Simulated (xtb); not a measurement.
# CH4BFO (SMILES OBCF): GFN2-xTB (ALPB acetone), part 2 of 3

xtb 6.7.1. Earlier steps stand in the parts before.

## (3) BH2O+: a geometry optimisation at GFN2-xTB (ALPB acetone)

geom.xyz reads:

```xyz
4

O     -0.243850     1.099940    -1.143260
B      0.103930     0.633890     0.051440
H     -0.172260     2.042840    -1.295720
H      0.495740     1.316860     0.927310
```

Run with:

```bash
$ xtb geom.xyz -c 1 --alpb acetone --gfn2 -o -P 1 > run.log
```

Standard output:

```text
* xtb version 6.7.1
   ID    Z sym.   atoms
    1    8 O      1
    2    5 B      2
    3    1 H      3, 4

           -------------------------------------------------
          |                Calculation Setup                |
           -------------------------------------------------

          program call               : xtb geom.xyz -c 1 --alpb acetone --gfn2 -o -P 1
          coordinate file            : geom.xyz
          omp threads                :                     1

           -------------------------------------------------
          |                 G F N 2 - x T B                 |
           -------------------------------------------------

      * Hamiltonian:
        H0-scaling (s, p, d)           1.850000    2.230000    2.230000
        zeta-weighting                 0.500000
      * Dispersion:
        s8                             2.700000
        a1                             0.520000
        a2                             5.000000
        s9                             5.000000
      * Repulsion:
        kExp                           1.500000    1.000000
        rExp                           1.000000
      * Coulomb:
        alpha                          2.000000
        third order                    shell-resolved
        anisotropic                    true
        a3                             3.000000
        a5                             4.000000
        cn-shift                       1.200000
        cn-exp                         4.000000
        max-rad                        5.000000

      * Solvation model:               ALPB
        Solvent                        acetone
        Parameter file                 internal GFN2-xTB/ALPB
        Dielectric constant                2.0700E+01
        Reference state                gsolv [1 M gas/solution]
        Free energy shift                  5.9241E-03 Eh       3.7175E+00 kcal/mol
        Temperature                        2.9815E+02 K
        Density                            7.9000E-01 kg/L
        Solvent mass                       5.8080E+01 g/mol
        Interaction kernel             P16
        Born radius scaling (c1)           1.8274E+00
        Born radii integrator          GBOBC
        Born offset                        0.0000E+00 a0       0.0000E+00 AA
        H-bond correction              true
        Ion screening                  false
        Surface tension                    1.0000E-05 Eh       1.5569E+01 dyn/cm
        Grid points                               230 per atom

          ...................................................
          :                      SETUP                      :
          :.................................................:
          :  # basis functions                  10          :
          :  # atomic orbitals                  10          :
          :  # shells                            6          :
          :  # electrons                        10          :
          :  max. iterations                   250          :
          :  Hamiltonian                  GFN2-xTB          :
          :  restarted?                      false          :
          :  GBSA solvation                   true          :
          :  PC potential                    false          :
          :  electronic temp.          300.0000000     K    :
          :  accuracy                    1.0000000          :
          :  -> integral cutoff          0.2500000E+02      :
          :  -> integral neglect         0.1000000E-07      :
          :  -> SCF convergence          0.1000000E-05 Eh   :
          :  -> wf. convergence          0.1000000E-03 e    :
          :  Broyden damping             0.4000000          :
          :  net charge                          1          :
          :  unpaired electrons                  0          :
          ...................................................

 iter      E             dE          RMSdq      gap      omega  full diag
   1     -5.9258559 -0.592586E+01  0.121E+01    3.25       0.0  T
   2     -5.9271434 -0.128754E-02  0.709E+00    3.69       1.0  T
   3     -5.8533331  0.738103E-01  0.465E+00    3.23       1.0  T
[... 7 lines of this table left out ...]
  11     -5.9450681  0.376357E-09  0.420E-04    3.73     119.0  T

   *** convergence criteria satisfied after 11 iterations ***

         #    Occupation            Energy/Eh            Energy/eV
      -------------------------------------------------------------
         1        2.0000           -0.8304473             -22.5976
         2        2.0000           -0.7303143             -19.8729
         3        2.0000           -0.6747141             -18.3599
[... 6 lines of this table left out ...]
        10                          0.3461674               9.4197
      -------------------------------------------------------------
                  HL-Gap            0.1369247 Eh            3.7259 eV
             Fermi-level           -0.5233601 Eh          -14.2414 eV

 SCC (total)                   0 d,  0 h,  0 min,  0.001 sec
 SCC setup                      ...        0 min,  0.000 sec ( 11.381%)
 Dispersion                     ...        0 min,  0.000 sec (  1.814%)
 classical contributions        ...        0 min,  0.000 sec (  0.532%)
 integral evaluation            ...        0 min,  0.000 sec ( 10.758%)
 iterations                     ...        0 min,  0.001 sec ( 55.503%)
 molecular gradient             ...        0 min,  0.000 sec ( 16.690%)
 printout                       ...        0 min,  0.000 sec (  2.764%)

[... 3 lines left out ...]
         :: total energy              -5.899725423682 Eh    ::
[... 45 lines left out ...]
          :   energy convergence         0.5000000E-05 Eh   :
          :   grad. convergence          0.1000000E-02 Eh/α :
[... 25 lines left out ...]
 * total energy  :    -5.8997254 Eh     change       -0.7179723E-09 Eh
[... 16 lines left out ...]
 * total energy  :    -5.9269418 Eh     change       -0.2721633E-01 Eh
[... 16 lines left out ...]
 * total energy  :    -5.9419873 Eh     change       -0.1504557E-01 Eh
[... 18 lines left out ...]
 * total energy  :    -5.9493043 Eh     change       -0.7316947E-02 Eh
[... 18 lines left out ...]
 * total energy  :    -5.9572439 Eh     change       -0.7939663E-02 Eh
[... 16 lines left out ...]
 * total energy  :    -5.9657522 Eh     change       -0.8508293E-02 Eh
[... 16 lines left out ...]
 * total energy  :    -5.9715486 Eh     change       -0.5796366E-02 Eh
[... 18 lines left out ...]
 * total energy  :    -5.9701861 Eh     change        0.1362466E-02 Eh
[... 16 lines left out ...]
 * total energy  :    -5.9747627 Eh     change       -0.4576590E-02 Eh
[... 18 lines left out ...]
 * total energy  :    -5.9755915 Eh     change       -0.8288171E-03 Eh
[... 17 lines left out ...]
 * total energy  :    -5.9764980 Eh     change       -0.9064601E-03 Eh
[... 18 lines left out ...]
 * total energy  :    -5.9768482 Eh     change       -0.3501986E-03 Eh
[... 17 lines left out ...]
 * total energy  :    -5.9769465 Eh     change       -0.9832573E-04 Eh
[... 17 lines left out ...]
 * total energy  :    -5.9769674 Eh     change       -0.2083992E-04 Eh
[... 15 lines left out ...]
 * total energy  :    -5.9769741 Eh     change       -0.6703823E-05 Eh
[... 16 lines left out ...]
 * total energy  :    -5.9769743 Eh     change       -0.2378440E-06 Eh
[... 4 lines left out ...]
   *** GEOMETRY OPTIMIZATION CONVERGED AFTER 16 ITERATIONS ***
[... 2 lines left out ...]
 total energy gain   :        -0.0772489 Eh      -48.4744 kcal/mol
[... 15 lines left out ...]
 final structure:
[... 23 lines left out ...]
          |                Final Singlepoint                |
[... 18 lines left out ...]
          :  -> SCF convergence          0.1000000E-05 Eh   :
          :  -> wf. convergence          0.1000000E-03 e    :
[... 5 lines left out ...]
 iter      E             dE          RMSdq      gap      omega  full diag
   1     -6.0610466 -0.606105E+01  0.112E-05    7.43       0.0  T
   2     -6.0610466 -0.124345E-13  0.698E-06    7.43    7168.4  T
   3     -6.0610466  0.444089E-14  0.237E-06    7.43   21078.0  T

   *** convergence criteria satisfied after 3 iterations ***

         #    Occupation            Energy/Eh            Energy/eV
      -------------------------------------------------------------
         1        2.0000           -0.8344419             -22.7063
         2        2.0000           -0.7470636             -20.3286
         3        2.0000           -0.6679295             -18.1753
[... 6 lines of this table left out ...]
        10                          1.1178240              30.4175
      -------------------------------------------------------------
                  HL-Gap            0.2729706 Eh            7.4279 eV
             Fermi-level           -0.4489914 Eh          -12.2177 eV

 SCC (total)                   0 d,  0 h,  0 min,  0.000 sec
 SCC setup                      ...        0 min,  0.000 sec ( 10.469%)
 Dispersion                     ...        0 min,  0.000 sec (  1.237%)
 classical contributions        ...        0 min,  0.000 sec (  0.454%)
 integral evaluation            ...        0 min,  0.000 sec ( 21.263%)
 iterations                     ...        0 min,  0.000 sec ( 25.457%)
 molecular gradient             ...        0 min,  0.000 sec ( 34.092%)
 printout                       ...        0 min,  0.000 sec (  5.984%)

         :::::::::::::::::::::::::::::::::::::::::::::::::::::
         ::                     SUMMARY                     ::
         :::::::::::::::::::::::::::::::::::::::::::::::::::::
         :: total energy              -5.976974293652 Eh    ::
         :: total w/o Gsasa/hb        -5.962883990773 Eh    ::
         :: gradient norm              0.000539343282 Eh/a0 ::
         :: HOMO-LUMO gap              7.427908198080 eV    ::
         ::.................................................::
         :: SCC energy                -6.061046580439 Eh    ::
         :: -> isotropic ES            0.151777529234 Eh    ::
         :: -> anisotropic ES         -0.014489956819 Eh    ::
         :: -> anisotropic XC         -0.001500161838 Eh    ::
         :: -> dispersion             -0.000436884875 Eh    ::
         :: -> Gsolv                  -0.103906901868 Eh    ::
         ::    -> Gelec               -0.089816598988 Eh    ::
         ::    -> Gsasa               -0.008850951033 Eh    ::
         ::    -> Ghb                 -0.011163493111 Eh    ::
         ::    -> Gshift               0.005924141264 Eh    ::
         :: repulsion energy           0.084072286787 Eh    ::
         :: add. restraining           0.000000000000 Eh    ::
         :: total charge               1.000000000000 e     ::
         :::::::::::::::::::::::::::::::::::::::::::::::::::::

           -------------------------------------------------
          |                Property Printout                |
           -------------------------------------------------

    * Orbital Energies and Occupations

         #    Occupation            Energy/Eh            Energy/eV
      -------------------------------------------------------------
         1        2.0000           -0.8344419             -22.7063
         2        2.0000           -0.7470636             -20.3286
         3        2.0000           -0.6679295             -18.1753
[... 6 lines of this table left out ...]
        10                          1.1178240              30.4175
      -------------------------------------------------------------
                  HL-Gap            0.2729706 Eh            7.4279 eV
             Fermi-level           -0.4489914 Eh          -12.2177 eV

     #   Z          covCN         q      C6AA      α(0)
     1   8 O        1.592    -0.092    15.767     5.359
     2   5 B        1.733     0.401    32.820    12.072
     3   1 H        0.803     0.522     0.313     0.879
     4   1 H        0.944     0.169     1.271     1.762

 Mol. C6AA /au·bohr⁶  :        125.971336
 Mol. C8AA /au·bohr⁸  :       3485.280495
 Mol. α(0) /au        :         20.071480

Wiberg/Mayer (AO) data.
largest (>0.10) Wiberg bond orders for each atom

 ---------------------------------------------------------------------------
     #   Z sym  total        # sym  WBO       # sym  WBO       # sym  WBO
 ---------------------------------------------------------------------------
     1   8 O    2.865 --     2 B    2.160     3 H    0.705
     2   5 B    3.134 --     1 O    2.160     4 H    0.961
     3   1 H    0.727 --     1 O    0.705
     4   1 H    0.972 --     2 B    0.961
 ---------------------------------------------------------------------------

Topologies differ in total number of bonds
Writing topology from bond orders to xtbtopo.mol

molecular dipole:
                 x           y           z       tot (Debye)
 q only:       -0.058       2.560      -1.168
   full:       -0.133       2.638      -1.415       7.617
molecular quadrupole (traceless):
                xx          xy          yy          xz          yz          zz
 q only:       -6.510      -1.023       3.397       2.618      -7.136       3.114
  q+dip:       -7.614      -1.513       2.903       3.385      -8.868       4.711
   full:       -6.694      -1.226       3.795       2.478      -7.916       2.899

           -------------------------------------------------
          |                Geometry Summary                 |
           -------------------------------------------------

      molecular mass/u    :       28.8263145
   center of mass at/Å    :        0.0059976       1.3144902      -0.4974423
  moments of inertia/u·Å² :        0.1596205E-04   0.1471339E+02   0.1471340E+02
rotational constants/cm⁻¹ :        0.1056107E+07   0.1145734E+01   0.1145733E+01

 * 3 selected distances

     #   Z          #   Z                                           value/Å
     1   8 O        2   5 B                                       1.1874589 (max)
     1   8 O        3   1 H                                       0.9771088 (min)
     2   5 B        4   1 H                                       1.1509374

 * 3 distinct bonds (by element types)

   Z      Z             #   av. dist./Å        max./Å        min./Å
   1 H    5 B           1     1.1509374     1.1509374     1.1509374
   1 H    8 O           1     0.9771088     0.9771088     0.9771088
   5 B    8 O           1     1.1874589     1.1874589     1.1874589

optimized geometry written to: xtbopt.xyz

           -------------------------------------------------
          | TOTAL ENERGY               -5.976974293652 Eh   |
          | GRADIENT NORM               0.000539343282 Eh/α |
          | HOMO-LUMO GAP               7.427908198080 eV   |
           -------------------------------------------------

------------------------------------------------------------------------
------------------------------------------------------------------------
 total:
 * wall-time:     0 d,  0 h,  0 min,  0.014 sec
 *  cpu-time:     0 d,  0 h,  0 min,  0.014 sec
 * ratio c/w:     1.000 speedup
 SCF:
 * wall-time:     0 d,  0 h,  0 min,  0.001 sec
 *  cpu-time:     0 d,  0 h,  0 min,  0.001 sec
 * ratio c/w:     0.998 speedup
 ANC optimizer:
 * wall-time:     0 d,  0 h,  0 min,  0.008 sec
 *  cpu-time:     0 d,  0 h,  0 min,  0.008 sec
 * ratio c/w:     1.000 speedup
```

Standard error:

```text
normal termination of xtb
```

It took 0.033 s on 1 thread of Intel Xeon 6975P-C (Granite Rapids), shared host.

The path in brief:

| step | energy from the first frame kept (eV) |
| --- | --- |
| 0 | 0.0000 |
| 1 | -0.7406 |
| 2 | -1.1500 |
| 3 | -1.3491 |
| 4 | -1.5652 |
| 5 | -1.7967 |
| 6 | -1.9544 |
| 7 | -1.9173 |
| 8 | -2.0419 |
| 9 | -2.0644 |
| 10 | -2.0891 |
| 11 | -2.0986 |
| 12 | -2.1013 |
| 13 | -2.1019 |
| 14 | -2.1020 |
| 15 | -2.1020 |

After the run. Bond lengths: O1–B2 1.187 Å, O1–H3 0.977 Å, B2–H4 1.151 Å. Angles: O1–B2–H4 179.9°, B2–O1–H3 179.8°.

[end of part 2 of 3]
